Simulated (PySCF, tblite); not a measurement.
# C3H7BO3: tautomers, NMR shifts, part 2 of 4

tblite 0.8.0 and PySCF 2.14.0. Atoms count from 0. Earlier steps stand in the parts before.

### 10 Relaxing the molecule at PBE0-D3(BJ)/def2-SVP

This step treats C₃H₇BO₃, `C/C(O)=C/B(O)O`.

Job settings and geometry (Å):

```
{"job": {"xc": "PBE0", "basis": "def2-SVP", "d3": "d3bj", "grid": 1, "kind": "geom"}, "charge": 0, "multiplicity": 1}
C     -2.279885    -0.310505     0.324014
C     -0.907607     0.142785    -0.075620
O     -0.933596     1.162487    -0.954293
C      0.232076    -0.413352     0.370740
B      1.650603     0.032527    -0.069713
O      1.788990     1.074865    -0.947901
O      2.805559    -0.556464     0.360318
H     -2.964973     0.532327     0.287475
H     -2.633548    -1.063866    -0.378978
H     -2.273562    -0.740782     1.320673
H     -0.017987     1.395630    -1.184361
H      0.126283    -1.227986     1.074479
H      2.704383     1.268176    -1.152859
H      2.697644    -1.284288     0.968657
```

Output:

```text
step   0  E = -368.49474626  max force = 0.020132
step   1  E = -368.49679409  max force = 0.003677
step   2  E = -368.49709615  max force = 0.003977
step   3  E = -368.49736513  max force = 0.000991
step   4  E = -368.49740163  max force = 0.000542
step   5  E = -368.49741246  max force = 0.000281
optimisation converged
```

Run time: 51 s. Hardware: 1 thread of Intel Xeon at 2.70GHz, shared host.

Relaxation path:

| step | energy from step 0 (eV) | largest force component (eV/Å) |
| --- | --- | --- |
| 0 | 0.0000 | 1.0352 |
| 1 | -0.0557 | 0.1891 |
| 2 | -0.0639 | 0.2045 |
| 3 | -0.0713 | 0.0510 |
| 4 | -0.0723 | 0.0279 |
| 5 | -0.0726 | 0.0144 |

Close pairs (by a distance rule), those that changed most:

| bond | before (Å) | after (Å) | change (Å) |
| --- | --- | --- | --- |
| C1–C3 | 1.344 | 1.361 | +0.017 |
| C3–B4 | 1.551 | 1.536 | -0.015 |
| C0–H7 | 1.087 | 1.101 | +0.014 |
| B4–O5 | 1.370 | 1.384 | +0.014 |
| C1–O2 | 1.346 | 1.334 | -0.013 |
| C0–H8 | 1.089 | 1.101 | +0.012 |
| C3–H11 | 1.082 | 1.093 | +0.012 |
| C0–H9 | 1.086 | 1.096 | +0.011 |

The next job starts from the end point, and lists it.

| at the end point | value |
| --- | --- |
| rotational constants (GHz, main isotopes) | 5.629, 1.607, 1.260 |
| dipole moment (D) | 1.36 |

### 11 Single point (C3H7BO3, C/C(O)=C/B(O)O): PBE0-D3(BJ)/def2-TZVP

Geometry: PBE0-D3(BJ)/def2-SVP.

Job settings and geometry (Å):

```
{"job": {"kind": "sp", "xc": "PBE0", "basis": "def2-TZVP", "d3": "d3bj", "grid": 2}, "charge": 0, "multiplicity": 1}
C     -2.256113    -0.336700     0.354447
C     -0.892942     0.063931    -0.102135
O     -0.949105     0.880206    -1.155198
C      0.269051    -0.349797     0.473227
B      1.648598     0.079418    -0.047426
O      1.692612     0.943767    -1.127639
O      2.854970    -0.319462     0.456717
H     -2.845835     0.560770     0.597915
H     -2.784680    -0.849739    -0.464203
H     -2.216846    -0.995126     1.229920
H     -0.034024     1.110873    -1.413396
H      0.165264    -1.019162     1.331551
H      2.591834     1.155036    -1.399612
H      2.762711    -0.918234     1.202343
```

Output:

```text
coarse grid: 11944 points
cycle   1  E = -368.7407418556  dE =  1.036e+00  |g| = 1.021e+00  |ddm| = 2.811e+00
cycle   2  E = -368.5752205096  dE =  1.655e-01  |g| = 1.420e+00  |ddm| = 1.947e+00
cycle   3  E = -368.9256212721  dE = -3.504e-01  |g| = 1.271e-01  |ddm| = 1.359e+00
cycle   4  E = -368.9289182808  dE = -3.297e-03  |g| = 4.612e-02  |ddm| = 1.208e-01
cycle   5  E = -368.9293875144  dE = -4.692e-04  |g| = 1.473e-02  |ddm| = 4.009e-02
cycle   6  E = -368.9294262393  dE = -3.872e-05  |g| = 4.709e-03  |ddm| = 1.260e-02
cycle   7  E = -368.9294308384  dE = -4.599e-06  |g| = 8.872e-04  |ddm| = 3.732e-03
final grid: 116064 points
cycle   8  E = -368.9168653770  dE = -9.273e-05  |g| = 9.089e-03  |ddm| = 7.287e-02
cycle   9  E = -368.9168484597  dE =  1.692e-05  |g| = 1.299e-02  |ddm| = 1.294e-02
cycle  10  E = -368.9168814503  dE = -3.299e-05  |g| = 1.169e-03  |ddm| = 8.252e-03
cycle  11  E = -368.9168816779  dE = -2.276e-07  |g| = 4.015e-04  |ddm| = 1.099e-03
cycle  12  E = -368.9168817065  dE = -2.862e-08  |g| = 1.767e-04  |ddm| = 3.699e-04
cycle  13  E = -368.9168817133  dE = -6.836e-09  |g| = 2.719e-05  |ddm| = 1.414e-04
converged SCF energy = -368.9168817133
```

It took 26 s on 1 thread of Intel Xeon at 2.70GHz, shared host; peak memory 0.75 GiB.

### 12 Single point (C₃H₇BO₃, C/C(O)=C/B(O)O): PBE0-D3(BJ)/def2-TZVP in diethylether

Geometry: PBE0-D3(BJ)/def2-SVP.

Settings changed since step 11:

```diff
@@ -1,2 +1,2 @@
-{"job": {"kind": "sp", "xc": "PBE0", "basis": "def2-TZVP", "d3": "d3bj", "grid": 2}, "charge": 0, "multiplicity": 1}
+{"job": {"kind": "sp", "xc": "PBE0", "basis": "def2-TZVP", "d3": "d3bj", "grid": 2, "solvent": "diethylether"}, "charge": 0, "multiplicity": 1}
 C     -2.256113    -0.336700     0.354447
```

Output:

```text
final grid: 116064 points
cycle   1  E = -368.9251282133  dE = -4.020e-04  |g| = 1.830e-02  |ddm| = 1.734e-01
cycle   2  E = -368.9250814730  dE =  4.674e-05  |g| = 2.490e-02  |ddm| = 3.565e-02
cycle   3  E = -368.9252036324  dE = -1.222e-04  |g| = 3.807e-03  |ddm| = 1.848e-02
cycle   4  E = -368.9252066521  dE = -3.020e-06  |g| = 9.991e-04  |ddm| = 3.484e-03
cycle   5  E = -368.9252068751  dE = -2.229e-07  |g| = 3.089e-04  |ddm| = 1.051e-03
cycle   6  E = -368.9252068915  dE = -1.641e-08  |g| = 1.147e-04  |ddm| = 2.622e-04
cycle   7  E = -368.9252068938  dE = -2.305e-09  |g| = 2.386e-05  |ddm| = 8.022e-05
converged SCF energy = -368.9252068938
```

It took 25 s on 1 thread of Intel Xeon at 2.70GHz, shared host; peak memory 0.81 GiB.

### 13 Single point (C3H7BO3, C/C(O)=C/B(O)O): PBE0-D3(BJ)/def2-TZVP in benzonitrile

Geometry: PBE0-D3(BJ)/def2-SVP.

Settings changed since step 12:

```diff
@@ -1,2 +1,2 @@
-{"job": {"kind": "sp", "xc": "PBE0", "basis": "def2-TZVP", "d3": "d3bj", "grid": 2, "solvent": "diethylether"}, "charge": 0, "multiplicity": 1}
+{"job": {"kind": "sp", "xc": "PBE0", "basis": "def2-TZVP", "d3": "d3bj", "grid": 2, "solvent": "benzonitrile"}, "charge": 0, "multiplicity": 1}
 C     -2.256113    -0.336700     0.354447
```

Output:

```text
final grid: 116064 points
cycle   1  E = -368.9285695116  dE = -8.221e-04  |g| = 2.426e-02  |ddm| = 2.428e-01
cycle   2  E = -368.9285043915  dE =  6.512e-05  |g| = 3.188e-02  |ddm| = 4.818e-02
cycle   3  E = -368.9287015515  dE = -1.972e-04  |g| = 4.952e-03  |ddm| = 2.325e-02
cycle   4  E = -368.9287065972  dE = -5.046e-06  |g| = 1.371e-03  |ddm| = 4.592e-03
cycle   5  E = -368.9287070206  dE = -4.234e-07  |g| = 4.568e-04  |ddm| = 1.621e-03
cycle   6  E = -368.9287070573  dE = -3.662e-08  |g| = 1.608e-04  |ddm| = 4.150e-04
cycle   7  E = -368.9287070618  dE = -4.508e-09  |g| = 3.418e-05  |ddm| = 1.093e-04
converged SCF energy = -368.9287070618
```

It took 25 s on 1 thread of Intel Xeon at 2.70GHz, shared host; peak memory 0.81 GiB.

### 14 Geometry optimisation with GFN2-xTB

This step treats C3H7BO3, `C=C(O)CB(O)O`.

Job settings and geometry (Å):

```
{"job": {"kind": "relax", "xc": "GFN2-xTB", "basis": "xTB"}, "charge": 0, "multiplicity": 1}
C      1.890300    -0.020400    -0.790600
C      0.961500    -0.462300     0.064400
O      0.871900    -1.847900     0.329200
C      0.047600     0.486000     0.785900
B     -1.309200     0.698900     0.005400
O     -1.528900     0.072200    -1.318000
O     -2.337400     1.579800     0.539300
H      1.976100     1.054400    -0.984600
H      2.538600    -0.705100    -1.309900
H      1.436200    -2.521200    -0.135900
H     -0.211000     0.040100     1.792300
H      0.535100     1.446000     0.975700
H     -1.963700    -0.789500    -1.085600
H     -2.908400     0.968200     1.072800
```

Output:

```text
step      E/eV     max force
  0    -637.22026    3.019
  1    -637.60631    1.765
  2    -637.75724    1.269
  3    -637.81687    1.116
  4    -637.88580    0.667
  5    -637.92036    0.500
  6    -637.94332    0.573
  7    -637.97324    0.418
  8    -637.99731    0.413
  9    -638.02454    0.491
 10    -638.06667    0.852
 11    -638.11973    1.382
 12    -638.20354    1.064
 13    -638.25869    2.027
 14    -638.31482    1.016
 15    -638.35710    0.566
 16    -638.38342    0.627
 17    -638.42701    0.963
 18    -638.46901    0.688
 19    -638.51756    0.668
 20    -638.54346    0.975
 21    -638.56690    0.596
 22    -638.58879    0.419
 23    -638.62962    0.444
 24    -638.64835    0.440
 25    -638.66843    0.503
 26    -638.70455    0.685
 27    -638.73950    0.497
 28    -638.77413    0.606
 29    -638.79549    0.553
 30    -638.81237    0.847
 31    -638.83378    0.374
 32    -638.85553    0.387
 33    -638.86878    0.356
 34    -638.88079    0.200
 35    -638.88459    0.131
 36    -638.88650    0.155
 37    -638.88788    0.112
 38    -638.88919    0.100
 39    -638.89014    0.069
 40    -638.89055    0.074
 41    -638.89130    0.082
 42    -638.89184    0.098
 43    -638.89221    0.071
 44    -638.89238    0.040
 45    -638.89253    0.040
 46    -638.89273    0.067
 47    -638.89301    0.077
 48    -638.89332    0.057
 49    -638.89356    0.039
 50    -638.89371    0.036
 51    -638.89387    0.030
 52    -638.89409    0.037
 53    -638.89435    0.037
 54    -638.89456    0.031
 55    -638.89469    0.030
 56    -638.89478    0.031
 57    -638.89491    0.030
 58    -638.89510    0.033
 59    -638.89530    0.028
 60    -638.89544    0.022
 61    -638.89553    0.020
 62    -638.89560    0.017
 63    -638.89567    0.019
 64    -638.89574    0.020
 65    -638.89581    0.018
 66    -638.89587    0.020
 67    -638.89591    0.020
 68    -638.89594    0.018
 69    -638.89597    0.017
 70    -638.89601    0.015
 71    -638.89605    0.012
 72    -638.89609    0.011
 73    -638.89611    0.010
```

Along the way: (not every step is listed)

| step | energy from step 0 (eV) | largest force (eV/Å) |
| --- | --- | --- |
| 0 | 0.0000 | 3.0188 |
| 1 | -0.3860 | 1.7646 |
| 2 | -0.5370 | 1.2689 |
| 3 | -0.5966 | 1.1162 |
| 4 | -0.6655 | 0.6674 |
| 5 | -0.7001 | 0.5002 |
| 6 | -0.7231 | 0.5726 |
| 7 | -0.7530 | 0.4181 |
| 8 | -0.7770 | 0.4128 |
| 14 | -1.0946 | 1.0160 |
| 20 | -1.3232 | 0.9754 |
| 26 | -1.4843 | 0.6847 |
| 32 | -1.6353 | 0.3875 |
| 38 | -1.6689 | 0.0997 |
| 44 | -1.6721 | 0.0397 |
| 50 | -1.6735 | 0.0360 |
| 56 | -1.6745 | 0.0306 |
| 62 | -1.6753 | 0.0165 |
| 68 | -1.6757 | 0.0184 |
| 69 | -1.6757 | 0.0170 |
| 70 | -1.6757 | 0.0145 |
| 71 | -1.6758 | 0.0122 |
| 72 | -1.6758 | 0.0112 |
| 73 | -1.6758 | 0.0095 |

Distances of close pairs at the start and the end, largest changes first:

| bond | before (Å) | after (Å) | change (Å) |
| --- | --- | --- | --- |
| B4–O5 | 1.481 | 1.351 | -0.130 |
| B4–O6 | 1.455 | 1.356 | -0.100 |
| C1–O2 | 1.414 | 1.364 | -0.049 |
| C3–H10 | 1.131 | 1.091 | -0.040 |
| O5–H12 | 0.993 | 0.958 | -0.034 |
| O6–H13 | 0.992 | 0.958 | -0.034 |
| O2–H9 | 0.994 | 0.965 | -0.029 |
| C3–B4 | 1.580 | 1.604 | +0.024 |

The next job starts from the end point, and lists it.

### 15 Harmonic vibrations with GFN2-xTB

Job settings and geometry (Å):

```
{"job": {"kind": "ir", "xc": "GFN2-xTB", "basis": "xTB"}, "charge": 0, "multiplicity": 1}
C      1.990244    -0.046394    -0.795265
C      1.075954    -0.455510     0.073978
O      0.891934    -1.768325     0.396525
C      0.130198     0.445831     0.804849
B     -1.351617     0.445800     0.190880
O     -1.583658    -0.204718    -0.970235
O     -2.304901     1.126143     0.873905
H      2.112667     0.994077    -1.024513
H      2.637405    -0.736242    -1.311856
H      1.476206    -2.314278    -0.143205
H      0.071502     0.115227     1.842646
H      0.521689     1.461847     0.808176
H     -2.479245    -0.200697    -1.311317
H     -3.189733     1.136294     0.506167
```

Output:

```text
mode    cm-1     km/mol
  1      19.6      0.77
  2      50.1      2.13
  3     118.1      4.20
  4     300.5      6.22
  5     356.8      3.49
  6     403.1     10.22
  7     408.6      4.26
  8     463.0     70.50
  9     483.5    130.17
 10     522.9      3.45
 11     593.5    329.78
 12     597.7     24.25
 13     701.7     10.41
 14     767.1      6.87
 15     819.0     34.10
 16     836.3     14.11
 17     908.9    129.34
 18     928.3    159.12
 19     960.0     42.38
 20     974.6      2.62
 21    1090.4    103.99
 22    1175.2    139.15
 23    1197.8     89.95
 24    1260.2    238.39
 25    1279.0    308.27
 26    1310.3    207.63
 27    1415.3     27.85
 28    1444.5      6.39
 29    1730.8    187.45
 30    2992.3     21.48
 31    3012.1     21.61
 32    3097.9     40.12
 33    3164.8     29.78
 34    3521.2      5.66
 35    3594.1      2.95
 36    3597.4      2.04
ZPE 275.722  H(298)-E 300.017  G(298)-E 190.588 kJ/mol  S 367.03 J/(mol K)
```

Which atoms move in the most intense modes:

| cm⁻¹ | km/mol | atoms |
| --- | --- | --- |
| 484 | 130.2 | H9 61 %, O2 11 % |
| 594 | 329.8 | H12 36 %, H13 23 %, B4 12 %, O5 10 % |
| 928 | 159.1 | H12 25 %, H13 19 %, C3 18 %, O2 10 % |
| 1175 | 139.2 | H9 54 %, O2 15 % |
| 1260 | 238.4 | B4 56 %, C3 13 % |
| 1279 | 308.3 | B4 44 %, H11 13 %, C1 12 % |
| 1310 | 207.6 | C1 45 %, H9 12 %, C3 11 % |
| 1731 | 187.4 | C1 57 %, C0 35 % |

### 16 Optimising the geometry at PBE0-D3(BJ)/def2-SVP

This step treats C3H7BO3, `C=C(O)CB(O)O`.

Settings changed since step 15:

```diff
@@ -1,2 +1,2 @@
-{"job": {"kind": "ir", "xc": "GFN2-xTB", "basis": "xTB"}, "charge": 0, "multiplicity": 1}
+{"job": {"xc": "PBE0", "basis": "def2-SVP", "d3": "d3bj", "grid": 1, "kind": "geom"}, "charge": 0, "multiplicity": 1}
 C      1.990244    -0.046394    -0.795265
```

Output:

```text
step   0  E = -368.46791384  max force = 0.013692
step   1  E = -368.46976317  max force = 0.003178
step   2  E = -368.46985555  max force = 0.001587
step   3  E = -368.46993371  max force = 0.001453
step   4  E = -368.46998081  max force = 0.003165
step   5  E = -368.47008412  max force = 0.000872
step   6  E = -368.47014032  max force = 0.000315
step   7  E = -368.47019644  max force = 0.000988
step   8  E = -368.47022405  max force = 0.000744
step   9  E = -368.47021094  max force = 0.000385
step  10  E = -368.47023338  max force = 0.000098
optimisation converged
```

Run time: 1.7 min. Hardware: 1 thread of Intel Xeon at 2.70GHz, shared host.

Along the way:

| step | energy from step 0 (eV) | largest force component (eV/Å) |
| --- | --- | --- |
| 0 | 0.0000 | 0.7041 |
| 1 | -0.0503 | 0.1634 |
| 2 | -0.0528 | 0.0816 |
| 3 | -0.0550 | 0.0747 |
| 4 | -0.0562 | 0.1628 |
| 5 | -0.0591 | 0.0448 |
| 6 | -0.0606 | 0.0162 |
| 7 | -0.0621 | 0.0508 |
| 8 | -0.0629 | 0.0383 |
| 9 | -0.0625 | 0.0198 |
| 10 | -0.0631 | 0.0050 |

Distances of close pairs at the start and the end, largest changes first:

| bond | before (Å) | after (Å) | change (Å) |
| --- | --- | --- | --- |
| C3–B4 | 1.604 | 1.582 | -0.022 |
| C0–H7 | 1.072 | 1.090 | +0.017 |
| C0–H8 | 1.078 | 1.094 | +0.016 |
| C0–C1 | 1.326 | 1.340 | +0.014 |
| C3–H11 | 1.089 | 1.101 | +0.013 |
| C3–H10 | 1.091 | 1.103 | +0.012 |
| B4–O5 | 1.351 | 1.362 | +0.011 |
| B4–O6 | 1.356 | 1.365 | +0.010 |

The end geometry stands in the next job.

| at the end point | value |
| --- | --- |
| point group (found at 0.08 Å tolerance) | C1 |
| rotational constants (GHz, main isotopes) | 4.893, 1.545, 1.512 |
| dipole moment (D) | 2.68 |

### 17 Single point (C3H7BO3, C=C(O)CB(O)O): PBE0-D3(BJ)/def2-TZVP

Geometry: PBE0-D3(BJ)/def2-SVP.

Job settings and geometry (Å):

```
{"job": {"kind": "sp", "xc": "PBE0", "basis": "def2-TZVP", "d3": "d3bj", "grid": 2}, "charge": 0, "multiplicity": 1}
C      1.974123     0.149724    -1.025998
C      1.133129    -0.200214    -0.042663
O      1.104625    -1.434005     0.518489
C      0.101896     0.683225     0.572390
B     -1.383395     0.199182     0.323550
O     -1.661974    -0.508126    -0.806328
O     -2.323348     0.555801     1.247311
H      1.952061     1.155876    -1.443416
H      2.692817    -0.561655    -1.443494
H      1.747970    -1.993460     0.069077
H      0.265709     0.741438     1.661460
H      0.199537     1.708313     0.181428
H     -2.579917    -0.774238    -0.910672
H     -3.221825     0.277363     1.046787
```

Output:

```text
coarse grid: 11944 points
cycle   1  E = -368.6994547041  dE =  1.028e+00  |g| = 1.052e+00  |ddm| = 2.857e+00
cycle   2  E = -368.5303170133  dE =  1.691e-01  |g| = 1.455e+00  |ddm| = 1.819e+00
cycle   3  E = -368.8998837147  dE = -3.696e-01  |g| = 1.113e-01  |ddm| = 1.212e+00
cycle   4  E = -368.9019796456  dE = -2.096e-03  |g| = 5.265e-02  |ddm| = 1.058e-01
cycle   5  E = -368.9025505663  dE = -5.709e-04  |g| = 1.906e-02  |ddm| = 4.539e-02
cycle   6  E = -368.9026263913  dE = -7.582e-05  |g| = 3.673e-03  |ddm| = 1.613e-02
cycle   7  E = -368.9026293908  dE = -2.999e-06  |g| = 6.739e-04  |ddm| = 3.232e-03
final grid: 116064 points
cycle   8  E = -368.8918308251  dE = -8.728e-05  |g| = 9.045e-03  |ddm| = 6.902e-02
cycle   9  E = -368.8918171188  dE =  1.371e-05  |g| = 1.238e-02  |ddm| = 1.299e-02
cycle  10  E = -368.8918468677  dE = -2.975e-05  |g| = 1.157e-03  |ddm| = 7.387e-03
cycle  11  E = -368.8918470877  dE = -2.200e-07  |g| = 3.850e-04  |ddm| = 1.089e-03
cycle  12  E = -368.8918471143  dE = -2.661e-08  |g| = 1.484e-04  |ddm| = 3.736e-04
cycle  13  E = -368.8918471190  dE = -4.696e-09  |g| = 3.435e-05  |ddm| = 1.161e-04
converged SCF energy = -368.8918471190
```

Wall time 28 s (1 thread of Intel Xeon at 2.70GHz, shared host); peak memory 0.75 GiB.

### 18 Single point (C3H7BO3, C=C(O)CB(O)O): PBE0-D3(BJ)/def2-TZVP in diethylether

Geometry: PBE0-D3(BJ)/def2-SVP.

Settings changed since step 17:

```diff
@@ -1,2 +1,2 @@
-{"job": {"kind": "sp", "xc": "PBE0", "basis": "def2-TZVP", "d3": "d3bj", "grid": 2}, "charge": 0, "multiplicity": 1}
+{"job": {"kind": "sp", "xc": "PBE0", "basis": "def2-TZVP", "d3": "d3bj", "grid": 2, "solvent": "diethylether"}, "charge": 0, "multiplicity": 1}
 C      1.974123     0.149724    -1.025998
```

Output:

```text
final grid: 116064 points
cycle   1  E = -368.9054438055  dE = -9.565e-04  |g| = 2.873e-02  |ddm| = 1.977e-01
cycle   2  E = -368.9054154912  dE =  2.831e-05  |g| = 3.251e-02  |ddm| = 4.950e-02
cycle   3  E = -368.9056194855  dE = -2.040e-04  |g| = 5.911e-03  |ddm| = 2.660e-02
cycle   4  E = -368.9056262445  dE = -6.759e-06  |g| = 1.752e-03  |ddm| = 4.600e-03
cycle   5  E = -368.9056268919  dE = -6.474e-07  |g| = 5.394e-04  |ddm| = 1.483e-03
cycle   6  E = -368.9056269406  dE = -4.877e-08  |g| = 2.191e-04  |ddm| = 4.823e-04
cycle   7  E = -368.9056269496  dE = -9.005e-09  |g| = 2.496e-05  |ddm| = 1.583e-04
converged SCF energy = -368.9056269496
```

It took 27 s on 1 thread of Intel Xeon at 2.70GHz, shared host; peak memory 0.84 GiB.

### 19 Single point (C3H7BO3, C=C(O)CB(O)O): PBE0-D3(BJ)/def2-TZVP in benzonitrile

Geometry: PBE0-D3(BJ)/def2-SVP.

Settings changed since step 18:

```diff
@@ -1,2 +1,2 @@
-{"job": {"kind": "sp", "xc": "PBE0", "basis": "def2-TZVP", "d3": "d3bj", "grid": 2, "solvent": "diethylether"}, "charge": 0, "multiplicity": 1}
+{"job": {"kind": "sp", "xc": "PBE0", "basis": "def2-TZVP", "d3": "d3bj", "grid": 2, "solvent": "benzonitrile"}, "charge": 0, "multiplicity": 1}
 C      1.974123     0.149724    -1.025998
```

Output:

```text
final grid: 116064 points
cycle   1  E = -368.9116945921  dE = -2.048e-03  |g| = 3.863e-02  |ddm| = 2.809e-01
cycle   2  E = -368.9116591953  dE =  3.540e-05  |g| = 4.319e-02  |ddm| = 6.948e-02
cycle   3  E = -368.9120174881  dE = -3.583e-04  |g| = 7.801e-03  |ddm| = 3.477e-02
cycle   4  E = -368.9120290503  dE = -1.156e-05  |g| = 2.405e-03  |ddm| = 6.197e-03
cycle   5  E = -368.9120302667  dE = -1.216e-06  |g| = 8.137e-04  |ddm| = 2.289e-03
cycle   6  E = -368.9120303828  dE = -1.161e-07  |g| = 3.160e-04  |ddm| = 7.717e-04
cycle   7  E = -368.9120304012  dE = -1.840e-08  |g| = 3.509e-05  |ddm| = 2.292e-04
cycle   8  E = -368.9120304014  dE = -2.839e-10  |g| = 1.366e-05  |ddm| = 5.038e-05
converged SCF energy = -368.9120304014
```

Run time: 34 s. Hardware: 1 thread of Intel Xeon at 2.70GHz, shared host; peak memory 0.84 GiB.

### 20 Tautomers: PBE0-D3(BJ)/def2-TZVP

This step combines the energies above: geometries from PBE0-D3(BJ)/def2-SVP, zero-point and thermal terms from GFN2-xTB.

Job settings and geometry (Å):

```
{"job": {"kind": "ta", "tautomers": ["C=C(O)CB(O)O", "CC(O)=CB(O)O"], "geom": {"xc": "PBE0", "basis": "def2-SVP", "d3": "d3bj", "grid": 1}, "level": {"xc": "PBE0", "basis": "def2-TZVP", "d3": "d3bj", "solvents": ["diethylether", "benzonitrile"]}}, "charge": 0, "multiplicity": 1}
C     -1.699743    -0.361794     0.748591
C     -1.236992     0.143946    -0.594073
O     -1.792885     1.054613    -1.161804
C     -0.012489    -0.519265    -1.183008
B      1.297917     0.218100    -0.690148
O      1.466055     0.380422     0.655761
O      2.184785     0.654172    -1.624934
H     -2.022479    -1.412118     0.663118
H     -2.532559     0.252963     1.112212
H     -0.862058    -0.335706     1.462604
H     -0.067426    -0.468315    -2.278577
H      0.051560    -1.573285    -0.864475
H      2.263352     0.847163     0.923137
H      2.958804     1.112168    -1.283473
```

Output (the driver's rows laid out field by field):

```text
tautomers, PBE0-D3(BJ)/def2-TZVP // PBE0-D3(BJ)/def2-SVP

row 1
  formula                 C3H7BO3
  charge                  0
  multiplicity            1
  smiles                  CC(=O)CB(O)O
  kept                    yes
  pieces                  1
  point_group             C1
  electronic              0.0
  enthalpy                0.0
  free_energy             0.0
  solution                diethylether 0.0, benzonitrile 0.0
  share_gas               0.1006
  share_solution          diethylether 0.966, benzonitrile 0.9973

row 2
  formula                 C3H7BO3
  charge                  0
  multiplicity            1
  smiles                  C/C(O)=C/B(O)O
  kept                    yes
  pieces                  1
  point_group             C1
  electronic              -6.92
  enthalpy                -5.66
  free_energy             -5.43
  solution                diethylether 8.3, benzonitrile 14.69
  share_gas               0.8994
  share_solution          diethylether 0.03395, benzonitrile 0.002662

row 3
  formula                 C3H7BO3
  charge                  0
  multiplicity            1
  smiles                  C=C(O)CB(O)O
  kept                    yes
  pieces                  1
  point_group             C1
  electronic              58.81
  enthalpy                57.18
  free_energy             57.66
  solution                diethylether 57.08, benzonitrile 55.84
  share_gas               7.963e-12
  share_solution          diethylether 9.661e-11, benzonitrile 1.645e-10
```

Energies above the first form (kJ/mol, gas phase, 298 K for the thermal columns):

| no. | tautomer | electronic | enthalpy | free energy |
| --- | --- | --- | --- | --- |
| form 0 | CC(=O)CB(O)O | 0.0 | 0.0 | 0.0 |
| form 1 | C/C(O)=C/B(O)O | -6.9 | -5.7 | -5.4 |
| form 2 | C=C(O)CB(O)O | 58.8 | 57.2 | 57.7 |

Free energies in a continuum (kJ/mol, same sign): benzonitrile: form 0 0.0, form 1 14.7, form 2 55.8; diethylether: form 0 0.0, form 1 8.3, form 2 57.1.

Shares at 298 K in the gas phase: 0: 10 %, 1: 90 %, 2: 0 %.

(Continued in part 3 of 4.)
